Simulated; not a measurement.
# Ta3Al2N5: from a guess to a relaxed structure, part 3 of 4

The task: take a trial cell of Ta3Al2N5 to zero force and stress.

DFT PBE, scalar-relativistic, plane waves, PAW. The steps go on from the part before.

## 5. Another rough relaxation

The end of the coarse run is made exact in the group found at a tolerance of 0.06 Å and reduced to its primitive cell.

Input file input.yaml:

```yaml
crystal:
  lattice:
    - [2.9204822938, 0.0, 0.0]
    - [-1.4602411469, 2.5292118577, 0.0]
    - [0.0, 0.0, 13.8724985608]
  atoms:
    - { symbol: Ta, position: [0.3333333333, 0.6666666667, 0.7904715508] }
    - { symbol: Ta, position: [0.3333333333, 0.6666666667, 0.0] }
    - { symbol: Ta, position: [0.3333333333, 0.6666666667, 0.2095284492] }
    - { symbol: Al, position: [0.3333333333, 0.6666666667, 0.40655563] }
    - { symbol: Al, position: [0.3333333333, 0.6666666667, 0.59344437] }
    - { symbol: "N", position: [0.0, 0.0, 0.6860768977] }
    - { symbol: "N", position: [0.0, 0.0, 0.895346828] }
    - { symbol: "N", position: [0.0, 0.0, 0.104653172] }
    - { symbol: "N", position: [0.0, 0.0, 0.3139231023] }
    - { symbol: "N", position: [0.0, 0.0, 0.5] }
basis:
  ecutwfc: 420
kpoints:
  mp_grid: { grid: [6, 6, 2] }
hamiltonian:
  xc: pbe
scf:
  occupations: { method: gaussian, width: 0.1 }
  lower_state_search: "off"
output:
  forces: true
  stress: true
  eigenvalues: true
relax:
  adjacent_minimum: "off"
  f_tol: 0.04
  max_steps: 70
  cell: { stress_tol: 0.4 }
```

Launch:

```
dft run input.yaml --threads 1 --pin off --max-ram 2560MiB --backend cpu --events-out ev --progress --plain --runs-dir out
```

The program printed:

```text
Warning: RAYON_NUM_THREADS=1 ignored (pool sized by the plan → 1); use --threads N
Engine: dft, x86_64-unknown-linux-gnu
Pseudopotentials: kind: paw
Pseudopotential: Ta, paw, valence charge 13, recommended cutoff 420 eV (normal), Ta.paw
Pseudopotential: Al, paw, valence charge 3, recommended cutoff 420 eV (normal), Al.paw
Pseudopotential: N, paw, valence charge 5, recommended cutoff 420 eV (normal), N.paw
Functional definition: PBE
  parameter kappa = 0.804
  parameter beta = 0.06672455060314922
  exchange = pbe_x(kappa = kappa, mu = beta*pi^2/3)
  correlation = pbe_c(beta = beta)
Crystal: 10 atoms, lattice volume = 102.469 Å³
Basis set: ecut = 420 eV, 2015 PW (Γ), exchange–correlation on 40×40×192 points (8 copies of the dense FFT grid, shifted against one another)
Bands: 45, of which v1, the nominal top of the filled ones, is band 35 counted from 1 (34 counted from 0)
Symmetry: 12 space group operations
Space group: P-6m2 (ITA 187), of the structure as read, at distance tolerance 4.7e-5 Å
k-points: 14 of 72 (time reversal used)
Non-local potential: Ta, projectors of the file, l = 0: 3, l = 1: 2, l = 2: 2, l = 3: 1
Non-local potential: Al, projectors of the file, l = 0: 2, l = 1: 2, l = 2: 1
Non-local potential: N, projectors of the file, l = 0: 2, l = 1: 2, l = 2: 1
PAW form: soft (Blöchl's): semilocal exchange-correlation on the pseudo side does not see the compensation charge
PAW one-centre angular grid: Ta, 590 points (default); XC on 64 Gauss nodes
PAW one-centre angular grid: Al, 110 points (default); XC on 64 Gauss nodes
PAW one-centre angular grid: N, 110 points (default); XC on 64 Gauss nodes
Initial density: superposition of atomic densities (neutral atoms: chi_scale 0, normalization atom), corrected by the library's trained network
Initial wavefunctions: pseudopotential atomic-orbital guess
Functional: x = pbe(κ = 0.804, μ = 0.2195149727645171), c = pbe(β = 0.06672455060314922)
SCF iter   1: F=—  HF=-32800.823258 eV  |F-HF|=—  |Δ(HF+E_count)|=         —  Δρ=8.42e-3  dr2=8.69e-2  ethr=1.77e-3  ⟨swp⟩=5.7  Hψ=2620  notcnv=0
preconditioner: auto → Kerker (q_TF=auto, 2.560 Å⁻¹)  [metal: Δε(μ)=0.009 eV  Ē_g=10.405 eV  σ=0.100 eV  W_gap=0.05  n_scr=28 (ndim 8)  ℏωp=24.9 eV  f_vac=0.000  D(μ)=0.63/eV (n_scr^D=4)]
SCF iter   2: F=—  HF=-32800.816964 eV  |F-HF|=—  |Δ(HF+E_count)|=   6.29e-3  Δρ=4.62e-3  dr2=2.82e-2  ethr=1.24e-4  ⟨swp⟩=1.0  Hψ=742  notcnv=0
SCF iter   3: F=—  HF=-32800.815024 eV  |F-HF|=—  |Δ(HF+E_count)|=   1.94e-3  Δρ=1.64e-3  dr2=6.48e-3  ethr=4.03e-5  ⟨swp⟩=2.1  Hψ=836  notcnv=0
SCF iter   4: F=—  HF=-32800.813912 eV  |F-HF|=—  |Δ(HF+E_count)|=   1.11e-3  Δρ=5.29e-4  dr2=7.46e-4  ethr=9.26e-6  ⟨swp⟩=2.0  Hψ=806  notcnv=0
SCF iter   5: F=—  HF=-32800.813794 eV  |F-HF|=—  |Δ(HF+E_count)|=   1.18e-4  Δρ=1.59e-4  dr2=2.00e-4  ethr=1.07e-6  ⟨swp⟩=2.1  Hψ=730  notcnv=0
SCF iter   6: F=—  HF=-32800.813762 eV  |F-HF|=—  |Δ(HF+E_count)|=   3.20e-5  Δρ=1.07e-4  dr2=7.34e-5  ethr=2.86e-7  ⟨swp⟩=1.8  Hψ=607  notcnv=0
SCF iter   7: F=—  HF=-32800.813868 eV  |F-HF|=—  |Δ(HF+E_count)|=   1.06e-4  Δρ=6.97e-5  dr2=2.86e-5  ethr=1.05e-7  ⟨swp⟩=2.0  Hψ=840  notcnv=0  defer=1
SCF iter   8: F=—  HF=-32800.813866 eV  |F-HF|=—  |Δ(HF+E_count)|=   2.51e-6  Δρ=2.34e-5  dr2=4.98e-6  ethr=4.08e-8  ⟨swp⟩=2.1  Hψ=672  notcnv=0  defer=1
SCF iter   9: F=—  HF=-32800.813865 eV  |F-HF|=—  |Δ(HF+E_count)|=   4.24e-7  Δρ=1.72e-5  dr2=7.95e-7  ethr=7.11e-9  ⟨swp⟩=2.3  Hψ=750  notcnv=0  defer=1
SCF iter  10: F=-32800.813865 eV  HF=-32800.813865 eV  |F-HF|=5.42e-8  |Δ(HF+E_count)|=   9.52e-8  Δρ=6.44e-6  dr2=8.07e-8  ethr=1.43e-10  ⟨swp⟩=8.9  Hψ=2842  notcnv=0
SCF 1 converged in 10 iterations: F = -32800.813865 eV  dr2 = 8.07e-8
relax step   1: F+E_penalty+E_count = -32800.81386493 eV  Δ(F+E_penalty+E_count) = +0.000e0 eV  max|allowed force component| = 4.546e-2 eV/Å  Δτ_max = 0.0000 Å  P = -0.089 GPa  Ω = 102.469 Å³  (10 SCF iters, dr2 threshold 1.00e-7 eV, accepted)
Crystal: 10 atoms, lattice volume = 102.421 Å³
Initial density: handed on by an earlier stage of this run
Initial wavefunctions: those handed on with the density
iter 1 solved again at ethr=4.66e-8 eV; its pass at ethr=3.10e-3 eV (dr2=3.26e-5 eV) is discarded
SCF iter   1: F=—  HF=-32800.814013 eV  |F-HF|=—  |Δ(HF+E_count)|=         —  Δρ=1.33e-4  dr2=3.48e-5  ethr=4.66e-8  ⟨swp⟩=2.2  Hψ=2893  notcnv=0
preconditioner: auto → Kerker (q_TF=auto, 2.561 Å⁻¹)  [metal: Δε(μ)=0.009 eV  Ē_g=10.445 eV  σ=0.100 eV  W_gap=0.05  n_scr=28 (ndim 8)  ℏωp=24.9 eV  f_vac=0.000  D(μ)=0.71/eV (n_scr^D=4)]
SCF iter   2: F=—  HF=-32800.814120 eV  |F-HF|=—  |Δ(HF+E_count)|=   1.06e-4  Δρ=7.07e-5  dr2=1.66e-5  ethr=4.66e-8  ⟨swp⟩=1.0  Hψ=630  notcnv=0
SCF iter   3: F=—  HF=-32800.814118 eV  |F-HF|=—  |Δ(HF+E_count)|=   1.65e-6  Δρ=3.17e-5  dr2=4.11e-6  ethr=2.37e-8  ⟨swp⟩=1.9  Hψ=701  notcnv=0
SCF iter   4: F=—  HF=-32800.814118 eV  |F-HF|=—  |Δ(HF+E_count)|=   4.20e-7  Δρ=1.08e-5  dr2=1.22e-6  ethr=5.87e-9  ⟨swp⟩=2.0  Hψ=783  notcnv=0
SCF iter   5: F=—  HF=-32800.814117 eV  |F-HF|=—  |Δ(HF+E_count)|=   1.15e-7  Δρ=6.68e-6  dr2=2.82e-7  ethr=1.75e-9  ⟨swp⟩=1.0  Hψ=630  notcnv=0
SCF iter   6: F=-32800.814117 eV  HF=-32800.814117 eV  |F-HF|=2.60e-8  |Δ(HF+E_count)|=   3.76e-8  Δρ=3.79e-6  dr2=3.39e-8  ethr=1.85e-10  ⟨swp⟩=5.1  Hψ=2026  notcnv=0
SCF 2 converged in 6 iterations: F = -32800.814117 eV  dr2 = 3.39e-8
relax step   2: F+E_penalty+E_count = -32800.81411734 eV  Δ(F+E_penalty+E_count) = -2.524e-4 eV  max|allowed force component| = 1.935e-2 eV/Å  Δτ_max = 0.0016 Å  P = +0.062 GPa  Ω = 102.421 Å³  energy of the carried Pulay correction = +1.385e-4 eV  (6 SCF iters, dr2 threshold 1.29e-7 eV, accepted)
Initial wavefunctions: pseudopotential atomic-orbital guess (no wavefunctions were taken with the density)
iter 1 solved again at ethr=4.49e-8 eV; its pass at ethr=3.10e-3 eV (dr2=3.14e-5 eV) is discarded
SCF iter   1: F=—  HF=-32800.813804 eV  |F-HF|=—  |Δ(HF+E_count)|=         —  Δρ=6.05e-6  dr2=4.61e-8  ethr=4.49e-8  ⟨swp⟩=3.6  Hψ=4240  notcnv=0
preconditioner: auto → Kerker (q_TF=auto, 2.561 Å⁻¹)  [metal: Δε(μ)=0.009 eV  Ē_g=10.446 eV  σ=0.100 eV  W_gap=0.05  n_scr=28 (ndim 8)  ℏωp=24.9 eV  f_vac=0.000  D(μ)=0.71/eV (n_scr^D=4)]
SCF iter   2: F=—  HF=-32800.813914 eV  |F-HF|=—  |Δ(HF+E_count)|=   1.10e-4  Δρ=3.08e-6  dr2=2.61e-8  ethr=6.59e-11  ⟨swp⟩=2.8  Hψ=1154  notcnv=0
SCF iter   3: F=—  HF=-32800.813914 eV  |F-HF|=—  |Δ(HF+E_count)|=  4.95e-10  Δρ=1.58e-6  dr2=1.67e-8  ethr=3.73e-11  ⟨swp⟩=1.0  Hψ=630  notcnv=0
SCF iter   4: F=-32800.813914 eV  HF=-32800.813914 eV  |F-HF|=4.80e-9  |Δ(HF+E_count)|=   2.15e-9  Δρ=8.47e-7  dr2=5.30e-9  ethr=9.14e-12  ⟨swp⟩=4.6  Hψ=2330  notcnv=0
SCF 3 converged in 4 iterations: F = -32800.813914 eV  dr2 = 5.30e-9
relax step   3: F+E_penalty+E_count = -32800.81391366 eV  Δ(F+E_penalty+E_count) = +2.037e-4 eV  max|allowed force component| = 1.929e-2 eV/Å  Δτ_max = 0.0000 Å  P = +0.060 GPa  Ω = 102.421 Å³  stress off target by 1.14e-1 GPa  SCF on the basis re-selected at this cell (its energy is not comparable with the rows above)  (4 SCF iters)
basis re-selected at this cell: Δ(F+E_penalty+E_count) = +2.037e-4 eV, ΔP = -0.002 GPa vs the last step (what re-selecting the basis moved, of the pressure what is left beyond the Pulay correction that the steps carried, after the strain that the cell walked since its last selection, with what the two solves' SCF thresholds leave and, on support functions, any second-order correction that the steps lacked; it is no measure of the basis error at this ecutwfc). This SCF's stress stands 1.14e-1 GPa from its target on what of the cell is left free (relax.cell.stress_tol is 4.00e-1 GPa) and its largest allowed force component is 1.93e-2 eV/Å (relax.f_tol is 4.00e-2 eV/Å): within both
SCF converged after 4 iterations
Free energy (F): -32800.813914 eV
Harris-Foulkes:  -32800.813914 eV  (|F-HF|=4.80e-9)
Internal energy: -32800.810359 eV  (E = F + TS)
E sigma→0 (E₀):  -32800.812136 eV
Entropy (-TS):   -0.003555 eV (-0.356 meV/atom)
Fermi energy:    17.407279 eV
--- Per-component energies (eV) ---
  E_band       = -179.541075
  E_kinetic    = 1814.632542
  E_local      = -5487.563013  (includes V_loc(G=0)·N_el)
  E_nonlocal   = 288.071556
  E_hartree    = 2355.743888
  E_xc         = -1043.517561
  E_vxc        = -1063.356827  (∫ρ·V_xc dr)
  E_paw        = -26761.188309  (= ΣΔE_a)
  E_vpaw       = -442.808137  (= ΣTr[D̂ρ^β])
  E_aug_tail   = 0.000814  (compensation charges beyond the density's cutoff)
  E_ewald      = -3966.990276
  E_smearing   = -0.003555  (= −TS)
  E_closure    = 0.000000  (closes the sum)
  Σ components = -32800.813914   (vs F -32800.813914, Δ=0.00e0)
--- Forces (eV/Å), atoms counted from 1 ---
  atom   1  Ta    -0.00000000    -0.00000000    -0.00918845
  atom   2  Ta     0.00000000    -0.00000000     0.00000000
  atom   3  Ta    -0.00000000    -0.00000000     0.00918845
  atom   4  Al     0.00000000    -0.00000000     0.01928625
  atom   5  Al    -0.00000000    -0.00000000    -0.01928625
  atom   6  N      0.00000000    -0.00000000     0.01235739
  atom   7  N      0.00000000    -0.00000000     0.00470628
  atom   8  N      0.00000000    -0.00000000    -0.00470628
  atom   9  N     -0.00000000    -0.00000000    -0.01235739
  atom  10  N      0.00000000     0.00000000    -0.00000000
  max |Σ_I F_I| component: 1.14e-15 eV/Å
--- Stress (GPa, compression-positive) ---
        0.114108       0.000000       0.000000
        0.000000       0.114108       0.000000
        0.000000       0.000000      -0.047969
  P = ⅓ Tr σ = 0.0601 GPa (0.601 kbar)
--- Band table (eV; the first three rows and the last of 14) ---
  k-point 0: bands = ["-51.3158", "-51.2798", "-51.2724", "-18.4635", "-18.1582", "-17.8461", "-17.3666", "-17.3666", "-17.3151", "-17.3151", "-17.3017", "-17.3017", "-1.2341", "-0.3008", "-0.2436", "1.0908", "1.4479", "7.6814", "8.1375", "10.8695", "10.9309", "12.7895", "12.7895", "13.1744", "13.1744", "13.7350", "13.7350", "13.8571", "13.8571", "14.1596", "14.3392", "14.8998", "14.8998", "16.8436", "17.4160", "17.4160", "18.1762", "18.4325", "18.4325", "18.7512", "19.7805", "19.7805", "20.0666", "20.1233", "20.7129"]
  k-point 1: bands = ["-51.3158", "-51.2798", "-51.2724", "-18.4635", "-18.1582", "-17.8461", "-17.3666", "-17.3666", "-17.3151", "-17.3151", "-17.3017", "-17.3017", "-1.1938", "-0.6345", "0.4371", "0.4921", "1.6714", "7.3195", "9.2496", "9.2881", "12.2503", "12.7914", "12.7914", "13.0279", "13.1673", "13.1673", "13.7774", "13.7774", "13.8204", "13.8204", "14.9004", "14.9004", "15.3186", "16.2833", "17.4072", "17.4072", "18.4610", "18.4610", "18.5210", "18.7383", "19.5263", "19.7429", "19.7429", "20.7218", "20.7218"]
  k-point 2: bands = ["-51.2954", "-51.2596", "-51.2523", "-18.3997", "-18.1049", "-17.8040", "-17.6506", "-17.5902", "-17.5701", "-17.4283", "-17.3754", "-17.3607", "-0.7873", "0.1222", "0.2166", "1.3357", "1.4532", "8.0807", "8.8432", "10.7869", "11.1962", "11.5260", "12.0385", "12.4327", "12.7864", "12.9329", "13.0380", "13.2497", "13.4598", "13.5910", "14.0757", "14.4720", "14.5617", "16.0113", "16.0313", "18.1309", "18.5852", "18.7710", "18.7825", "19.5961", "20.0155", "20.1567", "20.2776", "20.7620", "21.0200"]
  k-point 13: bands = ["-51.2232", "-51.1881", "-51.1814", "-18.1691", "-18.1667", "-18.0897", "-18.0693", "-18.0519", "-18.0036", "-17.9764", "-17.9097", "-17.6489", "1.2720", "1.5854", "1.7006", "2.0249", "2.6516", "8.8567", "8.9919", "9.5057", "9.6808", "9.7152", "10.1715", "10.5751", "10.8585", "11.1227", "11.1484", "11.2210", "11.2933", "12.0929", "12.6421", "14.3066", "16.6323", "16.6656", "16.7161", "18.3264", "18.7387", "19.1906", "20.0998", "20.2199", "20.5757", "21.3303", "21.4012", "21.5792", "22.2114"]
--- Relaxed structure (2 steps of the walk, 2 accepted, 1 SCFs on fresh bases) ---
  F+E_penalty+E_count = -32800.81391366 eV   max|allowed force component| = 1.929e-2 eV/Å   (the final SCF, on the basis selected at the relaxed cell)
  cell:  # Å, volume = 102.4215 Å³
    - [2.9197227744664134, 0.0, 1.126938389802248e-20]
    - [-1.4598613872332067, 2.528554094695897, -5.6346919490114484e-21]
    - [5.353037484231303e-20, -1.1418972086120822e-33, 13.873213379035272]
  atoms:
    - { symbol: Ta, position: [0.3333333333333334, 0.6666666666666669, 0.790488753179596] }
    - { symbol: Ta, position: [0.3333333333333334, 0.6666666666666669, 1.0910521906283051e-36] }
    - { symbol: Ta, position: [0.3333333333333334, 0.6666666666666669, 0.20951124682040428] }
    - { symbol: Al, position: [0.3333333333333334, 0.6666666666666669, 0.40658206200937813] }
    - { symbol: Al, position: [0.3333333333333334, 0.6666666666666669, 0.5934179379906223] }
    - { symbol: N, position: [-9.880252708507632e-21, -3.7007434155248955e-17, 0.686189308739124] }
    - { symbol: N, position: [-4.720646467859589e-21, -3.700743415524895e-17, 0.8954005364212768] }
    - { symbol: N, position: [4.7206464678525144e-21, -3.700743415524895e-17, 0.10459946357872343] }
    - { symbol: N, position: [9.880252708494393e-21, -3.7007434155248955e-17, 0.3138106912608763] }
    - { symbol: N, position: [-1.1241111417591437e-32, -3.700743415524896e-17, 0.5000000000000001] }
```

Wall time 42 s (1 thread of Intel Xeon at 2.50GHz (Skylake/Cascade Lake), shared host); peak memory 0.38 GiB.

Relaxation path:

```
step  energy from step 1 (eV/cell)  largest force component (eV/Å)  pressure (GPa)  volume (Å³)
   1                        0.0000                          0.0455           -0.09       102.47
   2                       -0.0003                          0.0193            0.06       102.42
   3                        0.0000                          0.0193            0.06       102.42
```

Step 1 is the start. Step 3 repeats the geometry before it on a plane-wave basis chosen anew for that cell, so its energy need not be comparable with the rows above.

|  | before | after | change |
| --- | --- | --- | --- |
| a (Å) | 2.920 | 2.920 | 0.0 % |
| b (Å) | 2.920 | 2.920 | 0.0 % |
| c (Å) | 13.872 | 13.873 | 0.0 % |
| volume (Å³/atom) | 10.25 | 10.24 | 0.0 % |
| shortest distance (Å) | 2.120 | 2.121 | 0.0 % |
| space group (0.01 Å) | P-6m2 | P-6m2 | same |

The run keeps the 12 symmetry operations of the start, so it could not have lowered the symmetry.

## 6. Spin check on a coarse mesh

Input file input.yaml:

```yaml
crystal:
  lattice:
    - [2.9197227745, 0.0, 0.0]
    - [-1.4598613872, 2.5285540947, 0.0]
    - [0.0, 0.0, 13.873213379]
  atoms:
    - { symbol: Ta, position: [0.3333333333, 0.6666666667, 0.7904887532], spin: 1.0 }
    - { symbol: Ta, position: [0.3333333333, 0.6666666667, 0.0], spin: 1.0 }
    - { symbol: Ta, position: [0.3333333333, 0.6666666667, 0.2095112468], spin: 1.0 }
    - { symbol: Al, position: [0.3333333333, 0.6666666667, 0.406582062] }
    - { symbol: Al, position: [0.3333333333, 0.6666666667, 0.593417938] }
    - { symbol: "N", position: [0.0, 0.0, 0.6861893087] }
    - { symbol: "N", position: [0.0, 0.0, 0.8954005364] }
    - { symbol: "N", position: [0.0, 0.0, 0.1045994636] }
    - { symbol: "N", position: [0.0, 0.0, 0.3138106913] }
    - { symbol: "N", position: [0.0, 0.0, 0.5] }
basis:
  ecutwfc: 420
kpoints:
  mp_grid: { grid: [6, 6, 2] }
hamiltonian:
  xc: pbe
scf:
  occupations: { method: gaussian, width: 0.1 }
  lower_state_search: "off"
output:
  forces: true
  stress: true
  eigenvalues: true
  populations: true
magnetization:
  spin_polarized: true
```

Launch:

```
dft run input.yaml --threads 1 --pin off --max-ram 2560MiB --backend cpu --events-out ev --progress --plain --runs-dir out
```

The program printed, cut to the lines that bear on the results:

```text
[...]
SCF converged after 15 iterations
Magnetization: -0.0000 μB (35.0000 up, 35.0000 down)
Absolute magnetization: 0.0000 μB (∫|ρ↑−ρ↓|, with the PAW one-centre terms)
Spin contamination: 0.0000 ħ² per cell (⟨S²⟩ above its minimum at these occupations)
[...]
Free energy (F): -32800.813914 eV
[...]
E sigma→0 (E₀):  -32800.812136 eV
Entropy (-TS):   -0.003556 eV (-0.356 meV/atom)
Fermi energy:    17.407301 eV
[...]
--- Löwdin populations: 10 sites ---
  site symbol       q [e]    m [muB]
     0     Ta     12.2058    -0.0000
     1     Ta     12.2227    -0.0000
     2     Ta     12.2058    -0.0000
     3     Al      2.0419     0.0000
     4     Al      2.0419     0.0000
     5      N      5.7884     0.0000
     6      N      5.6767    -0.0000
     7      N      5.6767    -0.0000
     8      N      5.7884     0.0000
     9      N      5.9281    -0.0000
  spilling = 0.006053 (of n_electrons = 70.000000)
```

Wall time 45 s (1 thread of Intel Xeon at 2.50GHz (Skylake/Cascade Lake), shared host); peak memory 0.41 GiB.

Site by site:

| atom | Löwdin electrons |
| --- | --- |
| Ta1 | 12.21 |
| Ta2 | 12.22 |
| Ta3 | 12.21 |
| Al4 | 2.04 |
| Al5 | 2.04 |
| N6 | 5.79 |
| N7 | 5.68 |
| N8 | 5.68 |
| N9 | 5.79 |
| N10 | 5.93 |

The Löwdin counts miss 0.42 of the 70 electrons, which the atomic orbitals do not span, so they are no charges.

The same cell is solved with trial moments on Ta. The largest site moment that stays is 0.00 μB and the cell's total 0.00 μB. The workflow keeps spin only above 0.25 μB on a site, so the next run goes without spin.

(Continued in part 4 of 4.)
